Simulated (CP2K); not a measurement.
**C2H5Ge (SMILES [H]/[C]=[CH]\[GeH3]) at AM1**

Aim: the energy difference between two shapes of C2H5Ge at AM1, from 2 runs. 

The results are computed with CP2K 2026.2.

4 further runs of the same task are left out: 4 set aside as unsound or not needed.

### Step 1. The structure to begin with

C2H5Ge: 8 atoms, total charge 0, spin state doublet. As SMILES, `[H]/[C]=[CH]\[GeH3]`. Geometry: a GFN2-xTB relaxation, a rough one for these elements and not checked as a minimum.

Bond lengths: C1–C2 1.282 Å, C2–Ge3 2.008 Å, C1–H4 1.068 Å, C2–H5 1.084 Å, Ge3–H6 1.500 Å, Ge3–H7 1.500 Å, Ge3–H8 1.504 Å. Angles: C1–C2–Ge3 125.8°, C1–C2–H5 122.5°, Ge3–C2–H5 111.7°, C2–C1–H4 137.9°, C2–Ge3–H6 112.0°, C2–Ge3–H7 112.0°, C2–Ge3–H8 109.9°, H6–Ge3–H7 106.4°, H6–Ge3–H8 108.2°, H7–Ge3–H8 108.2°.

### Step 2. The energy at AM1

File molecule.xyz:

```xyz
8

C     -1.501780     0.419400    -1.085950
C     -0.294320     0.654420    -0.725510
Ge     0.733620    -0.359720     0.669380
H     -2.282800    -0.266970    -0.841970
H      0.297410     1.452760    -1.157350
H      0.064210    -0.307780     2.010700
H      0.869700    -1.812200     0.320460
H      2.113960     0.220100     0.810250
```

File mol.inp:

```
&GLOBAL
  PROJECT mol
  RUN_TYPE ENERGY
  PRINT_LEVEL MEDIUM
&END GLOBAL

&FORCE_EVAL
  METHOD QUICKSTEP
  &DFT
    CHARGE 0
    MULTIPLICITY 2
    UNRESTRICTED_KOHN_SHAM T
    &QS
      METHOD AM1
      EPS_DEFAULT 1.0E-10
      &SE
        &COULOMB
          CUTOFF [angstrom] 50
          RC_RANGE [angstrom] 0
        &END COULOMB
        &EXCHANGE
          CUTOFF [angstrom] 50
          RC_RANGE [angstrom] 0
        &END EXCHANGE
      &END SE
    &END QS
    &POISSON
      PERIODIC NONE
      POISSON_SOLVER ANALYTIC
    &END POISSON
    &SCF
      SCF_GUESS ATOMIC
      EPS_SCF 1.0E-07
      MAX_SCF 40
      &OT ON
        MINIMIZER DIIS
        PRECONDITIONER FULL_ALL
      &END OT
      &OUTER_SCF
        EPS_SCF 1.0E-07
        MAX_SCF 5
      &END OUTER_SCF
    &END SCF
    &PRINT
      &MOMENTS
        PERIODIC F
        REFERENCE COM
        MAX_MOMENT 1
      &END MOMENTS
      &MO_CUBES
        NLUMO 3
        NHOMO -1
        WRITE_CUBE F
      &END MO_CUBES
      &HIRSHFELD OFF
      &END HIRSHFELD
    &END PRINT
  &END DFT
  &SUBSYS
    &CELL
      ABC [angstrom] 12.4 11.3 11.2
      PERIODIC NONE
    &END CELL
    &TOPOLOGY
      COORD_FILE_NAME molecule.xyz
      COORD_FILE_FORMAT XYZ
      &CENTER_COORDINATES
      &END CENTER_COORDINATES
    &END TOPOLOGY
  &END SUBSYS
&END FORCE_EVAL
```

Command:

```bash
OMP_NUM_THREADS=1 cp2k.psmp mol.inp > mol.out
```

The log of the run:

```text
CP2K| version string:                                       CP2K version 2026.2
[...]
 GLOBAL| Method name                                                        CP2K
[...]
 GLOBAL| Run type                                                         ENERGY
[...]
                             - Atoms:                                          8
[...]
                             - Spherical basis functions:                     17
[...]
 Number of electrons:                                                          9
[...]
     1 OT DIIS     0.15E+00    0.0     0.23660984       -11.5014272482 -1.15E+01
[...]
    11 OT DIIS     0.15E+00    0.0     0.00000006       -14.8333001485 -5.93E-12
  *** SCF run converged in    11 steps ***
  Core-core repulsion energy [eV]:                            713.03477423666448
  Core Hamiltonian energy [eV]:                              -600.44765983448167
  Two-electron integral energy [eV]:                        -1032.44347720524979
  Electronic energy [eV]:                                   -1116.66939843710657
  Total energy [eV]:                                         -403.63462420044209
  Atomic reference energy [eV]:                               407.32105529496681
  Heat of formation [kcal/mol]:                                85.01112731970373
[...]
 SE_DIPOLE| Moment [Debye]         -0.34292424       0.54292136      -0.65076951
 SE_DIPOLE| Derivative [a.u.]       0.00000000       0.00000000       0.00000000
 *** WARNING in qs_scf_post_se.F:140 :: Printing of MO cube files not ***
 *** implemented for Semi-Empirical method.                           ***
 ENERGY| Total FORCE_EVAL ( QS ) energy [hartree]            -14.833300148503493
[...]
```

Wall time 0.74 s (1 thread of Arm Neoverse V2, shared host).

### Step 3. The distorted shape, same level

File molecule.xyz:

```xyz
8

C     -1.553912     0.572956    -0.973564
C     -0.236730     0.499063    -0.676541
Ge     0.664027    -0.239219     0.668788
H     -2.365230    -0.348859    -0.973251
H      0.384232     1.563179    -1.160247
H      0.210283    -0.468106     1.952999
H      0.834509    -1.802519     0.316106
H      2.022065     0.227911     0.864960
```

File molecule.inp:

```
&GLOBAL
   PROJECT molecule
   RUN_TYPE ENERGY
   PRINT_LEVEL MEDIUM
&END GLOBAL

&FORCE_EVAL
   METHOD QUICKSTEP
   &DFT
      CHARGE 0
      MULTIPLICITY 2
      SPIN_POLARIZED T
      &QS
         METHOD AM1
         EPS_DEFAULT 1.0E-10
         &SE
            &COULOMB
               CUTOFF [angstrom] 50
               RC_RANGE [angstrom] 0
            &END COULOMB
            &EXCHANGE
               CUTOFF [angstrom] 50
               RC_RANGE [angstrom] 0
            &END EXCHANGE
         &END SE
      &END QS
      &POISSON
         PERIODIC NONE
         POISSON_SOLVER ANALYTIC
      &END POISSON
      &SCF
         SCF_GUESS ATOMIC
         EPS_SCF 1.0E-07
         MAX_SCF 40
         &OT ON
            MINIMIZER DIIS
            PRECONDITIONER FULL_ALL
         &END OT
         &OUTER_SCF
            EPS_SCF 1.0E-07
            MAX_SCF 5
         &END OUTER_SCF
      &END SCF
      &PRINT
         &MOMENTS
            PERIODIC F
            REFERENCE COM
            MAX_MOMENT 1
         &END MOMENTS
         &MO_CUBES
            NLUMO 3
            NHOMO -1
            WRITE_CUBE F
         &END MO_CUBES
         &HIRSHFELD OFF
         &END HIRSHFELD
      &END PRINT
   &END DFT
   &SUBSYS
      &CELL
         ABC [angstrom] 12.4 11.4 11.1
         PERIODIC NONE
      &END CELL
      &TOPOLOGY
         COORD_FILE_NAME molecule.xyz
         COORD_FILE_FORMAT XYZ
         &CENTER_COORDINATES
         &END CENTER_COORDINATES
      &END TOPOLOGY
   &END SUBSYS
&END FORCE_EVAL
```

Command:

```bash
OMP_NUM_THREADS=1 cp2k.psmp -i molecule.inp -o molecule.out
```

The log of the run:

```text
CP2K| version string:                                       CP2K version 2026.2
[...]
 GLOBAL| Method name                                                        CP2K
[...]
 GLOBAL| Run type                                                         ENERGY
[...]
                             - Atoms:                                          8
[...]
                             - Spherical basis functions:                     17
[...]
 Number of electrons:                                                          9
[...]
     1 OT DIIS     0.15E+00    0.0     0.22887787       -11.5890156897 -1.16E+01
[...]
    14 OT DIIS     0.15E+00    0.0     0.00000007       -14.7578873939 -1.81E-12
  *** SCF run converged in    14 steps ***
  Core-core repulsion energy [eV]:                            710.86192950753616
  Core Hamiltonian energy [eV]:                              -594.22240013534213
  Two-electron integral energy [eV]:                        -1036.44413631717612
  Electronic energy [eV]:                                   -1112.44446829393019
  Total energy [eV]:                                         -401.58253878639408
  Atomic reference energy [eV]:                               407.32105529496681
  Heat of formation [kcal/mol]:                               132.33334491482944
[...]
 SE_DIPOLE| Moment [Debye]         -0.08607617       0.24757549      -0.57085224
 SE_DIPOLE| Derivative [a.u.]       0.00000000       0.00000000       0.00000000
 *** WARNING in qs_scf_post_se.F:140 :: Printing of MO cube files not ***
 *** implemented for Semi-Empirical method.                           ***
 ENERGY| Total FORCE_EVAL ( QS ) energy [hartree]            -14.757887393868689
[...]
```

Wall time 0.78 s (1 thread of Arm Neoverse V2, shared host).

### Step 4. What came out

At AM1:

| quantity | value |
| --- | --- |
| first shape: total energy | -14.83330 Eh |
| first shape: dipole moment | 0.91 D |
| first shape: heat of formation | 85.0 kcal/mol |
| distorted shape: total energy | -14.75789 Eh |
| distorted shape: dipole moment | 0.63 D |
| distorted shape: heat of formation | 132.3 kcal/mol |
| energy change with the atoms displaced | 2.052 eV |

**Reading.** With the atoms displaced the energy rises by 2.05 eV (198 kJ/mol). The first shape isn't relaxed at this level, so the change isn't measured from a minimum.
